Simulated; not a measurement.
# W: one candidate structure, part 2 of 3

Aim: relax W from this start, hcp type (P6_3/mmc, No. 194), and see where it ends.

DFT r2SCAN, scalar-relativistic, plane waves, PAW.

### Step 4. Rough relaxation on the coarse mesh

input.yaml reads:

```yaml
crystal:
  lattice:
    - [2.7598113784, 0.0, 0.0]
    - [-1.3799056892, 2.3900667633, 0.0]
    - [0.0, 0.0, 4.9606186111]
  atoms:
    - { symbol: W, position: [0.3333333333, 0.6666666667, 0.25] }
    - { symbol: W, position: [0.6666666667, 0.3333333333, 0.75] }
basis:
  ecutwfc: 500
kpoints:
  mp_grid: { grid: [9, 9, 4] }
hamiltonian:
  xc: r2scan
scf:
  occupations: { method: gaussian, width: 0.1 }
  lower_state_search: "off"
output:
  forces: true
  stress: true
  eigenvalues: true
relax:
  adjacent_minimum: "off"
  f_tol: 0.04
  max_steps: 70
  cell: { stress_tol: 0.4 }
```

The program printed:

```text
Warning: RAYON_NUM_THREADS=1 ignored (pool sized by the plan → 1); use --threads N
Engine: dft, x86_64-unknown-linux-gnu
Pseudopotentials: kind: paw
Pseudopotential: W, paw, valence charge 14, recommended cutoff 500 eV (meta_gga), W.paw
Functional definition: r2SCAN
  parameter k0 = 0.174
  parameter k1 = 0.065
  parameter a1 = 4.9479
  exchange = r2scan_x(k0 = k0, k1 = k1, a1 = a1)
  correlation = r2scan_c
Crystal: 2 atoms, lattice volume = 32.721 Å³
Basis set: ecut = 500 eV, 823 PW (Γ), exchange–correlation on 96×96×160 points (64 copies of the dense FFT grid, shifted against one another)
Bands: 18, of which v1, the nominal top of the filled ones, is band 14 counted from 1 (13 counted from 0)
Symmetry: 24 space group operations
Space group: P63/mmc (ITA 194), of the structure as read, at distance tolerance 3.2e-5 Å
k-points: 36 of 324
Non-local potential: W, projectors of the file, l = 0: 3, l = 1: 2, l = 2: 2, l = 3: 1
PAW form: soft (Blöchl's): semilocal exchange-correlation on the pseudo side does not see the compensation charge
PAW frozen core: W, regenerated for the run's functional (the file was generated under x = pbe(κ = 0.804, μ = 0.2195149727645171), c = pbe(β = 0.06672455060314922))
PAW one-centre angular grid: W, 590 points (default); XC on 160 Gauss nodes
Initial density: superposition of atomic densities (neutral atoms: chi_scale 0, normalization atom), corrected by the library's trained network
Initial wavefunctions: pseudopotential atomic-orbital guess
Functional: x = r2scan, c = r2scan; τ floored in thin density (d = 2e-4 eV/Å³)
SCF iter   1: F=-20793.455693 eV  HF=-20793.427210 eV  |F-HF|=2.85e-2  |Δ(HF+E_count)|=         —  Δρ=9.53e-3  dr2=1.64e-2  dr2_τ=9.09e-2  ethr=1.77e-3  ⟨swp⟩=5.3  Hψ=3217  notcnv=0
preconditioner: auto → Kerker (q_TF=auto, 2.658 Å⁻¹)  [metal: Δε(μ)=0.054 eV  Ē_g=5.576 eV  σ=0.100 eV  W_gap=0.30  n_scr=10 (ndim 8)  ℏωp=22.5 eV  f_vac=0.000  D(μ)=2.22/eV (n_scr^D=22)]
SCF iter   2: F=-20793.459466 eV  HF=-20793.458449 eV  |F-HF|=1.02e-3  |Δ(HF+E_count)|=   3.12e-2  Δρ=6.34e-3  dr2=6.83e-3  dr2_τ=3.60e-4  ethr=5.84e-5  ⟨swp⟩=2.4  Hψ=1256  notcnv=0
SCF iter   3: F=-20793.460425 eV  HF=-20793.460405 eV  |F-HF|=1.96e-5  |Δ(HF+E_count)|=   1.96e-3  Δρ=7.94e-4  dr2=1.22e-4  dr2_τ=2.85e-5  ethr=2.44e-5  ⟨swp⟩=2.1  Hψ=1026  notcnv=0
SCF iter   4: F=-20793.460437 eV  HF=-20793.460434 eV  |F-HF|=2.21e-6  |Δ(HF+E_count)|=   2.94e-5  Δρ=2.92e-4  dr2=1.84e-5  dr2_τ=1.15e-6  ethr=4.36e-7  ⟨swp⟩=1.6  Hψ=914  notcnv=0
SCF iter   5: F=-20793.460438 eV  HF=-20793.460438 eV  |F-HF|=4.28e-7  |Δ(HF+E_count)|=   3.39e-6  Δρ=5.82e-5  dr2=6.59e-7  dr2_τ=7.55e-8  ethr=6.56e-8  ⟨swp⟩=2.0  Hψ=844  notcnv=0
SCF iter   6: F=-20793.460438 eV  HF=-20793.460438 eV  |F-HF|=4.93e-8  |Δ(HF+E_count)|=   4.81e-7  Δρ=2.01e-5  dr2=5.64e-8  dr2_τ=8.50e-9  ethr=3.57e-10  ⟨swp⟩=6.3  Hψ=3026  notcnv=0
SCF 1 converged in 6 iterations: F = -20793.460438 eV  dr2 = 5.64e-8
relax step   1: F+E_penalty+E_count = -20793.46043826 eV  Δ(F+E_penalty+E_count) = +0.000e0 eV  max|allowed force component| = 6.476e-17 eV/Å  Δτ_max = 0.0000 Å  P = -0.399 GPa  Ω = 32.721 Å³  (6 SCF iters, dr2 threshold 1.00e-7 eV, accepted)
Crystal: 2 atoms, lattice volume = 32.506 Å³
Basis set: ecut = 500 eV, 811 PW (Γ), exchange–correlation on 96×96×160 points (64 copies of the dense FFT grid, shifted against one another)
Initial density: handed on by an earlier stage of this run
Initial wavefunctions: those handed on with the density
iter 1 solved again at ethr=4.15e-7 eV; its pass at ethr=3.10e-3 eV (dr2=1.16e-4 eV) is discarded
SCF iter   1: F=-20793.459633 eV  HF=-20793.457813 eV  |F-HF|=1.82e-3  |Δ(HF+E_count)|=         —  Δρ=7.21e-4  dr2=1.45e-4  dr2_τ=2.00e-3  ethr=4.15e-7  ⟨swp⟩=3.0  Hψ=4061  notcnv=0
preconditioner: auto → Kerker (q_TF=auto, 2.661 Å⁻¹)  [metal: Δε(μ)=0.024 eV  Ē_g=5.633 eV  σ=0.100 eV  W_gap=0.14  n_scr=10 (ndim 8)  ℏωp=22.6 eV  f_vac=0.000  D(μ)=2.18/eV (n_scr^D=22)]
SCF iter   2: F=-20793.459747 eV  HF=-20793.459751 eV  |F-HF|=3.84e-6  |Δ(HF+E_count)|=   1.94e-3  Δρ=3.21e-4  dr2=2.47e-5  dr2_τ=2.68e-6  ethr=4.15e-7  ⟨swp⟩=2.0  Hψ=1130  notcnv=0
SCF iter   3: F=-20793.459751 eV  HF=-20793.459752 eV  |F-HF|=1.15e-6  |Δ(HF+E_count)|=   1.43e-6  Δρ=1.09e-4  dr2=3.64e-6  dr2_τ=5.67e-7  ethr=8.81e-8  ⟨swp⟩=2.4  Hψ=835  notcnv=0
SCF iter   4: F=-20793.459752 eV  HF=-20793.459752 eV  |F-HF|=2.76e-8  |Δ(HF+E_count)|=   5.00e-7  Δρ=2.32e-5  dr2=1.54e-7  dr2_τ=7.05e-9  ethr=7.14e-10  ⟨swp⟩=3.8  Hψ=2755  notcnv=0
SCF 2 converged in 4 iterations: F = -20793.459752 eV  dr2 = 1.54e-7
relax step   2: F+E_penalty+E_count = -20793.45975163 eV  Δ(F+E_penalty+E_count) = +6.866e-4 eV  max|allowed force component| = 7.401e-17 eV/Å  Δτ_max = 0.0000 Å  P = +1.452 GPa  Ω = 32.506 Å³  energy of the carried Pulay correction = +1.225e-4 eV  (4 SCF iters, dr2 threshold 2.00e-7 eV, rejected (line search))
Crystal: 2 atoms, lattice volume = 32.674 Å³
iter 1 solved again at ethr=2.44e-7 eV; its pass at ethr=3.10e-3 eV (dr2=6.82e-5 eV) is discarded
SCF iter   1: F=-20793.460460 eV  HF=-20793.459307 eV  |F-HF|=1.15e-3  |Δ(HF+E_count)|=         —  Δρ=5.50e-4  dr2=8.43e-5  dr2_τ=1.23e-3  ethr=2.44e-7  ⟨swp⟩=3.0  Hψ=4208  notcnv=0
preconditioner: auto → Kerker (q_TF=auto, 2.659 Å⁻¹)  [metal: Δε(μ)=0.029 eV  Ē_g=5.604 eV  σ=0.100 eV  W_gap=0.16  n_scr=10 (ndim 8)  ℏωp=22.5 eV  f_vac=0.000  D(μ)=2.03/eV (n_scr^D=22)]
SCF iter   2: F=-20793.460531 eV  HF=-20793.460533 eV  |F-HF|=1.32e-6  |Δ(HF+E_count)|=   1.23e-3  Δρ=2.47e-4  dr2=1.36e-5  dr2_τ=1.67e-6  ethr=2.44e-7  ⟨swp⟩=2.0  Hψ=1275  notcnv=0
SCF iter   3: F=-20793.460533 eV  HF=-20793.460533 eV  |F-HF|=6.13e-7  |Δ(HF+E_count)|=   7.05e-7  Δρ=8.58e-5  dr2=2.10e-6  dr2_τ=3.61e-7  ethr=4.86e-8  ⟨swp⟩=2.4  Hψ=1075  notcnv=0
SCF iter   4: F=-20793.460534 eV  HF=-20793.460534 eV  |F-HF|=3.15e-8  |Δ(HF+E_count)|=   4.29e-7  Δρ=1.82e-5  dr2=1.09e-7  dr2_τ=3.47e-9  ethr=7.52e-9  ⟨swp⟩=2.4  Hψ=902  notcnv=0
SCF iter   5: F=-20793.460534 eV  HF=-20793.460534 eV  |F-HF|=5.64e-10  |Δ(HF+E_count)|=   1.08e-8  Δρ=3.43e-6  dr2=2.91e-9  dr2_τ=2.93e-10  ethr=3.90e-10  ⟨swp⟩=2.3  Hψ=962  notcnv=0
SCF iter   6: F=-20793.460534 eV  HF=-20793.460534 eV  |F-HF|=1.02e-10  |Δ(HF+E_count)|=  8.88e-10  Δρ=1.53e-6  dr2=5.50e-10  dr2_τ=8.16e-11  ethr=4.57e-12  ⟨swp⟩=4.6  Hψ=2157  notcnv=0
SCF 3 converged in 6 iterations: F = -20793.460534 eV  dr2 = 5.50e-10
relax step   3: F+E_penalty+E_count = -20793.46053380 eV  Δ(F+E_penalty+E_count) = -9.554e-5 eV  max|allowed force component| = 8.789e-17 eV/Å  Δτ_max = 0.0000 Å  P = +0.000 GPa  Ω = 32.674 Å³  energy of the carried Pulay correction = +2.672e-5 eV  (6 SCF iters, accepted)
Initial wavefunctions: pseudopotential atomic-orbital guess (no wavefunctions were taken with the density)
iter 1 solved again at ethr=3.75e-8 eV; its pass at ethr=3.10e-3 eV (dr2=1.05e-5 eV) is discarded
SCF iter   1: F=-20793.460514 eV  HF=-20793.460514 eV  |F-HF|=1.39e-9  |Δ(HF+E_count)|=         —  Δρ=4.69e-6  dr2=1.39e-9  dr2_τ=1.11e-8  ethr=3.75e-8  ⟨swp⟩=4.1  Hψ=5095  notcnv=0
eigensolver tolerance schedule: the retry pair's looser diagonalisation over-reported the residual by 7547.66 of it (diagonalisation noise at 0.10 of the residual, at the tolerance the schedule requests for it); recorded, not acted on — ethr = c·dr2/N_el stays at c = 1.0e-1
preconditioner: auto → Kerker (q_TF=auto, 2.659 Å⁻¹)  [metal: Δε(μ)=0.026 eV  Ē_g=5.604 eV  σ=0.100 eV  W_gap=0.15  n_scr=10 (ndim 8)  ℏωp=22.5 eV  f_vac=0.000  D(μ)=2.04/eV (n_scr^D=22)]
SCF iter   2: F=-20793.460510 eV  HF=-20793.460510 eV  |F-HF|=3.46e-10  |Δ(HF+E_count)|=   4.64e-6  Δρ=2.50e-6  dr2=4.05e-10  dr2_τ=2.52e-10  ethr=4.57e-12  ⟨swp⟩=5.0  Hψ=3441  notcnv=0
SCF iter   3: F=-20793.460510 eV  HF=-20793.460510 eV  |F-HF|=1.46e-11  |Δ(HF+E_count)|=  3.89e-10  Δρ=2.71e-7  dr2=2.02e-11  dr2_τ=1.70e-11  ethr=1.45e-12  ⟨swp⟩=2.0  Hψ=2156  notcnv=0
SCF 4 converged in 3 iterations: F = -20793.460510 eV  dr2 = 2.02e-11
relax step   4: F+E_penalty+E_count = -20793.46050970 eV  Δ(F+E_penalty+E_count) = +2.410e-5 eV  max|allowed force component| = 7.633e-17 eV/Å  Δτ_max = 0.0000 Å  P = -0.000 GPa  Ω = 32.674 Å³  stress off target by 1.20e-3 GPa  SCF on the basis re-selected at this cell (its energy is not comparable with the rows above)  (3 SCF iters)
basis re-selected at this cell: Δ(F+E_penalty+E_count) = +2.410e-5 eV, ΔP = -0.001 GPa vs the last step (what re-selecting the basis moved, of the pressure what is left beyond the Pulay correction that the steps carried, after the strain that the cell walked since its last selection, with what the two solves' SCF thresholds leave and, on support functions, any second-order correction that the steps lacked; it is no measure of the basis error at this ecutwfc). This SCF's stress stands 1.20e-3 GPa from its target on what of the cell is left free (relax.cell.stress_tol is 4.00e-1 GPa) and its largest allowed force component is 7.63e-17 eV/Å (relax.f_tol is 4.00e-2 eV/Å): within both
SCF converged after 3 iterations
Free energy (F): -20793.460510 eV
Harris-Foulkes:  -20793.460510 eV  (|F-HF|=1.46e-11)
Internal energy: -20793.450334 eV  (E = F + TS)
E sigma→0 (E₀):  -20793.455422 eV
Entropy (-TS):   -0.010176 eV (-5.088 meV/atom)
Fermi energy:    21.304108 eV
--- Per-component energies (eV) ---
  E_band       = -210.450553
  E_kinetic    = 900.235400
  E_local      = -1252.067977  (includes V_loc(G=0)·N_el)
  E_nonlocal   = 2.779255
  E_hartree    = 448.397478
  E_xc         = -497.301603
  E_vxc        = -518.803743  (∫ρ·V_xc dr)
  E_paw        = -17186.264676  (= ΣΔE_a)
  E_vpaw       = -266.246720  (= ΣTr[D̂ρ^β])
  E_aug_tail   = -0.000104  (compensation charges beyond the density's cutoff)
  E_vtau       = 26.858271  (kinetic-family band-sum trace: ∫τ·v_τ [+ j·A + Jᵃ·Aᵃ] dr)
  E_ewald      = -3208.052209
  E_core_change = -1.175898  (= ΣΔE_core)
  E_smearing   = -0.010176  (= −TS)
  E_closure    = 0.000000  (closes the sum)
  Σ components = -20793.460510   (vs F -20793.460510, Δ=0.00e0)
--- Forces (eV/Å), atoms counted from 1 ---
  atom   1  W      0.00000000     0.00000000    -0.00000000
  atom   2  W      0.00000000    -0.00000000     0.00000000
  max |Σ_I F_I| component: 1.39e-17 eV/Å
--- Stress (GPa, compression-positive) ---
       -0.000878      -0.000000       0.000000
        0.000000      -0.000878      -0.000000
        0.000000      -0.000000       0.001195
  P = ⅓ Tr σ = -0.0002 GPa (-0.002 kbar)
--- Band table (eV; the first three rows and the last of 36) ---
  k-point 0: bands = ["-54.2903", "-54.2123", "-18.4234", "-17.4548", "-17.2360", "-17.2360", "-17.1423", "-17.1423", "11.7744", "15.0734", "19.4163", "20.7800", "20.9110", "20.9110", "21.4883", "21.4883", "23.6514", "23.6514"]
  k-point 1: bands = ["-54.2790", "-54.2238", "-18.2884", "-17.6041", "-17.2223", "-17.2223", "-17.1560", "-17.1560", "12.3707", "14.8531", "19.1835", "19.7780", "20.8695", "20.8695", "21.2903", "21.2903", "24.1556", "24.1556"]
  k-point 2: bands = ["-54.2514", "-54.2514", "-17.9534", "-17.9534", "-17.1893", "-17.1893", "-17.1893", "-17.1893", "13.7859", "13.7859", "18.9567", "18.9567", "20.9723", "20.9723", "20.9723", "20.9723", "25.1498", "25.1498"]
  k-point 35: bands = ["-54.1168", "-54.1168", "-18.2054", "-18.2054", "-18.0773", "-18.0773", "-17.5982", "-17.5982", "17.7525", "17.7525", "18.3624", "18.3624", "19.8365", "19.8365", "22.0069", "22.0069", "25.8631", "25.8631"]
--- Relaxed structure (3 steps of the walk, 2 accepted, 1 SCFs on fresh bases) ---
  F+E_penalty+E_count = -20793.46050970 eV   max|allowed force component| = 7.633e-17 eV/Å   (the final SCF, on the basis selected at the relaxed cell)
  cell:  # Å, volume = 32.6739 Å³
    - [2.7591406893604518, 0.0, 0.0]
    - [-1.3795703446802259, 2.38948592960146, 0.0]
    - [0.0, 0.0, 4.955907931141032]
  atoms:
    - { symbol: W, position: [0.33333333333333337, 0.6666666666666667, 0.25000000000000006] }
    - { symbol: W, position: [0.6666666666666667, 0.33333333333333337, 0.7500000000000002] }
```

Wall time 10 s (1 thread of an x86-64 CPU, shared host); peak memory 0.47 GiB.

The steps of the relaxation:

```
step  E - E(step 1) (eV/cell)  largest force component (eV/Å)  pressure (GPa)  volume (Å³)
   1                   0.0000                          0.0000           -0.40        32.72
   2                   0.0007                          0.0000            1.45        32.51
   3                  -0.0001                          0.0000            0.00        32.67
   4                  -0.0001                          0.0000            0.00        32.67
```

Step 1 is the start. Step 4 repeats the geometry before it on a plane-wave basis chosen anew for that cell, so its energy need not be comparable with the rows above. The walk judges its steps with a correction for the finite basis (Pulay term) that this column leaves out, so accepted steps can climb here and lower ones be refused.

|  | before | after | change |
| --- | --- | --- | --- |
| a (Å) | 2.760 | 2.759 | 0.0 % |
| b (Å) | 2.760 | 2.759 | 0.0 % |
| c (Å) | 4.961 | 4.956 | -0.1 % |
| volume (Å³/atom) | 16.36 | 16.34 | -0.1 % |
| shortest distance (Å) | 2.760 | 2.759 | 0.0 % |
| space group (0.01 Å) | P6_3/mmc | P6_3/mmc | same |

Forces and stress were held to the start's 24 operations: a distortion of lower symmetry was not tested.

[end of part 2 of 3]
